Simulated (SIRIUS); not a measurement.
Here is a SIRIUS 7.10.0 calculation.

File sirius.json:

```json
{
  "control": {
    "processing_unit": "cpu",
    "verbosity": 2,
    "num_bands_to_print": 15,
    "print_forces": true,
    "print_stress": true
  },
  "parameters": {
    "electronic_structure_method": "pseudopotential",
    "xc_functionals": ["XC_GGA_X_PBE", "XC_GGA_C_PBE"],
    "gk_cutoff": 9.1,
    "pw_cutoff": 18.2,
    "ngridk": [10, 10, 6],
    "shiftk": [0, 0, 0],
    "smearing": "fermi_dirac",
    "smearing_width": 0.0018374661,
    "num_bands": 15,
    "num_mag_dims": 0,
    "num_dft_iter": 100,
    "energy_tol": 1e-08,
    "density_tol": 1e-06
  },
  "iterative_solver": {
    "type": "davidson",
    "min_tolerance": 1e-09,
    "tolerance_scale": [0.1, 0.25]
  },
  "mixer": {
    "type": "anderson",
    "beta": 0.7,
    "max_history": 8
  },
  "settings": {
    "tol_ne": 1e-10,
    "pseudo_grid_cutoff": 6.5
  },
  "unit_cell": {
    "lattice_vectors": [
      [1.0, 0.0, 0.0],
      [-0.5, 0.866025405828, 0.0],
      [0.0, 0.0, 1.408924599594]
    ],
    "lattice_vectors_scale": 5.9587069795,
    "atom_coordinate_units": "lattice",
    "atom_types": ["Si", "C"],
    "atom_files": {
      "C": "C.json",
      "Si": "Si.json"
    },
    "atoms": {
      "Si": [
        [0.5, 0.0, 0.5],
        [0.0, 0.5, 0.5],
        [0.5, 0.5, 0.5]
      ],
      "C": [
        [0.0, 0.0, 0.5]
      ]
    }
  }
}
```

Potentials or basis: PseudoDojo 0.4.1 PBE standard (scalar relativistic).

Launch:

```console
$ upf_to_json C.upf
$ upf_to_json Si.upf
$ OMP_NUM_THREADS=1 sirius.scf --input=sirius.json --output=out.json --task=0
```

(1) What does it give for the band gap on the k mesh?

(2) Predict the pressure.

Answers

(1) none (metal or under the smearing width).

(2) 474.8 GPa.

Caveat: the pressure on the cell as given is tens of GPa; this functional lacks dispersion, which binds the layers, so the pressure and a relaxed spacing across them are unreliable.

Time and hardware: a run of the PBE single point behind this (4 atoms in its input) took 72 s of wall time on one thread of Arm Neoverse V2. The host was shared, so the time is rough.
